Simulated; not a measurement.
**InH3 (SMILES [H][In]([H])[H]): levels of theory compared**

Wanted: a comparison of 6 runs (UHF/STO-3G, UPBE/STO-3G, UMP2/STO-3G, CCSDT/STO-3G, UCCSD(T)/STO-3G, FCI/STO-3G) of InH3. 

The calculation is run with an electronic-structure code.

27 further runs of the same task are left out: 1 that didn't finish, 26 set aside as unsound or not needed.

### 1 The structure to begin with

The species is InH3 (4 atoms), meant as a singlet with charge 0. As SMILES, `[H][In]([H])[H]`. The H2–In1 distance was set to 2.148 Å, away from the relaxed value.

Bond lengths: In1–H3 1.719 Å, In1–H4 1.718 Å. Angles: H3–In1–H4 119.9°.

### 2 The energy at UHF/STO-3G (run 1)

The input, job.yaml:

```yaml
crystal:
  periodic: [false, false, false]
  atoms:
    - {symbol: In, position_ang: [-0.428932, 0.006022, -0.004052]}
    - {symbol: H, position_ang: [1.718930, -0.027790, 0.013510]}
    - {symbol: H, position_ang: [-1.264082, 1.508162, -0.021292]}
    - {symbol: H, position_ang: [-1.314632, -1.466118, 0.001298]}
basis:
  gaussian:
    orbitals: STO-3G
hamiltonian:
  xc: hf
accuracy: high
magnetization:
  spin_polarized: true
```

Launch:

```console
$ dft run job.yaml --threads 1 --pin off --max-ram 2610MiB --events-out events.jsonl --progress --plain --runs-dir runs
```

Output:

```text
Warning: RAYON_NUM_THREADS=1 ignored (pool sized by the plan → 1); use --threads N
Functional definition: HF
  name "HF"
  exchange = exact_x
  correlation = 0
527 factors; integrals over basis functions are off by at most 4.0e-9 eV
mean field evaluation 1: about -154683.3592 eV, gradient 6.4e0 eV
mean field evaluation 2: about -154683.3396 eV, gradient 6.3e0 eV
mean field evaluation 4: about -154683.9261 eV, gradient 2.1e-1 eV
mean field evaluation 8: about -154683.9256 eV, gradient 4.2e-5 eV
mean field evaluation 16: about -154683.7021 eV, gradient 1.6e0 eV
mean field -154683.92559139 eV, -5684.5294169531 hartree, gradient 1.2e-8 eV, S^2 0.000000; 0 other end points of the search recorded, 0 dependent functions left out
reference -154683.92559139 eV, -5684.5294169531 hartree; 26, 26 occupied and 4, 4 virtual orbitals, 527 factors
Total energy: -154683.92559139 eV, -5684.5294169531 hartree
```

Run time: 0.28 s. Hardware: 1 thread of AMD EPYC 9R45 (Zen 5), shared host.

### 3 The energy at UPBE/STO-3G (run 2)

job.yaml, as its differences from that of step 2:

```diff
@@ -10,6 +10,7 @@
     orbitals: STO-3G
-hamiltonian:
-  xc: hf
-accuracy: high
 magnetization:
   spin_polarized: true
+  initial_magnetization: 0
+accuracy: high
+hamiltonian:
+  xc: pbe
```

Launch:

```console
$ dft run job.yaml --threads 1 --pin off --max-ram 2610MiB --events-out events.jsonl --progress --plain --runs-dir runs
```

Output:

```text
Warning: RAYON_NUM_THREADS=1 ignored (pool sized by the plan → 1); use --threads N
Functional definition: PBE
  name "PBE"
  parameter kappa = 0.804
  parameter beta = 0.06672455060314922
  exchange = pbe_x(kappa = kappa, mu = beta*pi^2/3)
  correlation = pbe_c(beta = beta)
527 factors; integrals over basis functions are off by at most 4.0e-9 eV
mean field evaluation 1: about -154720.1443 eV, gradient 1.8e1 eV
mean field evaluation 2: about -154720.0172 eV, gradient 1.6e1 eV
mean field evaluation 4: about -154722.9517 eV, gradient 9.8e-1 eV
mean field evaluation 8: about -154722.8865 eV, gradient 5.2e-4 eV
mean field evaluation 16: about -154722.8865 eV, gradient 1.9e-8 eV
mean field -154722.88651317 eV, -5685.9612044196 hartree, gradient 1.9e-8 eV, S^2 0.000000; 0 other end points of the search recorded, 0 dependent functions left out
reference -154722.88651494 eV, -5685.9612044849 hartree; 26, 26 occupied and 4, 4 virtual orbitals, 527 factors
Total energy: -154722.88651494 eV, -5685.9612044849 hartree
```

Run time: 1.1 s. Hardware: 1 thread of AMD EPYC 9R45 (Zen 5), shared host; peak memory 0.14 GiB.

Run 3 isn't shown in full; the table further down has it.

### 4 The energy at CCSDT/STO-3G (run 4)

The input, molecule.yaml:

```yaml
crystal:
  periodic: [false, false, false]
  atoms:
    - symbol: In
      position_ang: [-0.428932, 0.006022, -0.004052]
    - symbol: H
      position_ang: [1.718930, -0.027790, 0.013510]
    - symbol: H
      position_ang: [-1.264082, 1.508162, -0.021292]
    - symbol: H
      position_ang: [-1.314632, -1.466118, 0.001298]
basis:
  gaussian:
    orbitals: STO-3G
correlation:
  method: ccsdt
  frozen_orbitals: {H: 0, In: 18}
accuracy: high
scf:
  omitted_lower_state_checks: [cluster_reference, increment]
```

Launch:

```console
$ dft run molecule.yaml --threads 1 --pin off --max-ram 2610MiB --events-out events.jsonl --progress --plain --runs-dir runs
```

Output:

```text
Warning: RAYON_NUM_THREADS=1 ignored (pool sized by the plan → 1); use --threads N
Functional definition: HF
  name "HF"
  exchange = exact_x
  correlation = 0
these checks for a lower state are left out or cut short: cluster_reference, increment
527 factors; integrals over basis functions are off by at most 4.0e-9 eV
mean field evaluation 1: about -154683.3592 eV, gradient 9.0e0 eV
mean field evaluation 2: about -154683.3396 eV, gradient 8.9e0 eV
mean field evaluation 4: about -154683.9250 eV, gradient 3.0e-1 eV
mean field evaluation 8: about -154683.9256 eV, gradient 2.0e-4 eV
mean field -154683.92559139 eV, -5684.5294169531 hartree, gradient 2.3e-8 eV, S^2 0.000000; 0 other end points of the search recorded, 0 dependent functions left out
18 core orbitals not correlated: weight in the atoms' cores, before any rotation towards them, 1.000 or more for the frozen orbitals, at most 0.000 for the correlated occupied ones
reference -154683.92559139 eV, -5684.5294169531 hartree; 8, 8 occupied and 4, 4 virtual orbitals, 527 factors
second order -1.07822952 eV of doubles, -0.00000000 eV of singles
cycle   1  -1.45966158 eV  change   -3.8e-1 eV  update   6.5e-2
cycle   2  -1.73271746 eV  change   -2.7e-1 eV  update   2.9e-2
cycle   3  -1.73533537 eV  change   -2.6e-3 eV  update   4.4e-3
cycle   4  -1.73858836 eV  change   -3.3e-3 eV  update   1.9e-3
cycle   5  -1.73934005 eV  change   -7.5e-4 eV  update   5.5e-4
cycle   6  -1.73892685 eV  change    4.1e-4 eV  update   1.8e-4
cycle   7  -1.73895614 eV  change   -2.9e-5 eV  update   5.4e-5
cycle   8  -1.73900947 eV  change   -5.3e-5 eV  update   1.6e-5
cycle   9  -1.73898949 eV  change    2.0e-5 eV  update   4.4e-6
cycle  10  -1.73898967 eV  change   -1.8e-7 eV  update   1.4e-6
cycle  11  -1.73898892 eV  change    7.5e-7 eV  update   5.3e-7
cycle  12  -1.73898943 eV  change   -5.1e-7 eV  update   1.9e-7
cycle  13  -1.73898947 eV  change   -4.6e-8 eV  update   5.4e-8
cycle  14  -1.73898942 eV  change    5.0e-8 eV  update   2.0e-8
cycle  15  -1.73898868 eV  change    7.5e-7 eV  update   1.7e-7
cycle  16  -1.73898820 eV  change    4.8e-7 eV  update   6.8e-8
cycle  17  -1.73898820 eV  change    2.5e-9 eV  update   1.0e-8
cycle  18  -1.73898820 eV  change   -1.5e-9 eV  update   4.6e-9
cycle  19  -1.73898820 eV  change   -1.4e-9 eV  update   1.8e-9
Total energy: -154685.66457959 eV, -5684.5933235907 hartree
Checks for a lower state left out: cluster_reference, increment
```

Run time: 0.26 s. Hardware: 1 thread of AMD EPYC 9R45 (Zen 5), shared host.

Run 5 isn't shown in full; the table further down has it.

### 5 The energy at FCI/STO-3G (run 6)

The input, molecule.yaml:

```yaml
crystal:
  periodic: [false, false, false]
  atoms:
    - {symbol: In, position_ang: [-0.428932, 0.006022, -0.004052]}
    - {symbol: H, position_ang: [1.718930, -0.027790, 0.013510]}
    - {symbol: H, position_ang: [-1.264082, 1.508162, -0.021292]}
    - {symbol: H, position_ang: [-1.314632, -1.466118, 0.001298]}
basis:
  gaussian: {orbitals: STO-3G}
correlation: {method: fci, frozen_orbitals: {H: 0, In: 18}}
accuracy: high
```

Launch:

```console
$ dft run molecule.yaml --threads 1 --pin off --max-ram 2610MiB --events-out events.jsonl --progress --plain --runs-dir runs
```

Output:

```text
Warning: RAYON_NUM_THREADS=1 ignored (pool sized by the plan → 1); use --threads N
Functional definition: HF
  name "HF"
  exchange = exact_x
  correlation = 0
527 factors; integrals over basis functions are off by at most 4.0e-9 eV
mean field evaluation 1: about -154683.3592 eV, gradient 9.0e0 eV
mean field evaluation 2: about -154683.3396 eV, gradient 8.9e0 eV
mean field evaluation 4: about -154683.9250 eV, gradient 3.0e-1 eV
mean field evaluation 8: about -154683.9256 eV, gradient 2.0e-4 eV
mean field -154683.92559139 eV, -5684.5294169531 hartree, gradient 2.3e-8 eV, S^2 0.000000; 0 other end points of the search recorded, 0 dependent functions left out
18 core orbitals not correlated: weight in the atoms' cores, before any rotation towards them, 1.000 or more for the frozen orbitals, at most 0.000 for the correlated occupied ones
reference -154683.92559139 eV, -5684.5294169531 hartree; 8, 8 occupied and 4, 4 virtual orbitals, 527 factors
state -154685.66605081 eV, -5684.5933776571 hartree
Total energy: -154685.66605081 eV, -5684.5933776571 hartree
```

Wall time 0.56 s (1 thread of AMD EPYC 9R45 (Zen 5), shared host).

### 6 The series

```tsv
run	level	frozen core orbitals	energy (Eh)	wall time
1	UHF/STO-3G	–	-5684.529417	0.28 s
2	UPBE/STO-3G	–	-5685.961204	1.1 s
3	UMP2/STO-3G	18	-5684.569041	0.34 s
4	CCSDT/STO-3G	18	-5684.593324	0.26 s
5	UCCSD(T)/STO-3G	18	-5684.592981	0.36 s
6	FCI/STO-3G	18	-5684.593378	0.56 s
```

### 7 Outcome

| quantity | value |
| --- | --- |
| run 6: total energy | -5684.59338 Eh |
| run 6: correlation energy (18 core orbitals frozen) | -64.0 mEh |

Against full CI in this basis: UHF +64.0 mEh; UMP2 +24.3 mEh; CCSDT +0.1 mEh; UCCSD(T) +0.4 mEh. In runs 1, 2, 3, 4, 5, 6 the basis is minimal, so the values are rough. In runs 1, 2, 3, 4, 5, 6 relativity is left out where basis or elements ask for it. All runs together took 2.9 s, the longest 1.1 s.
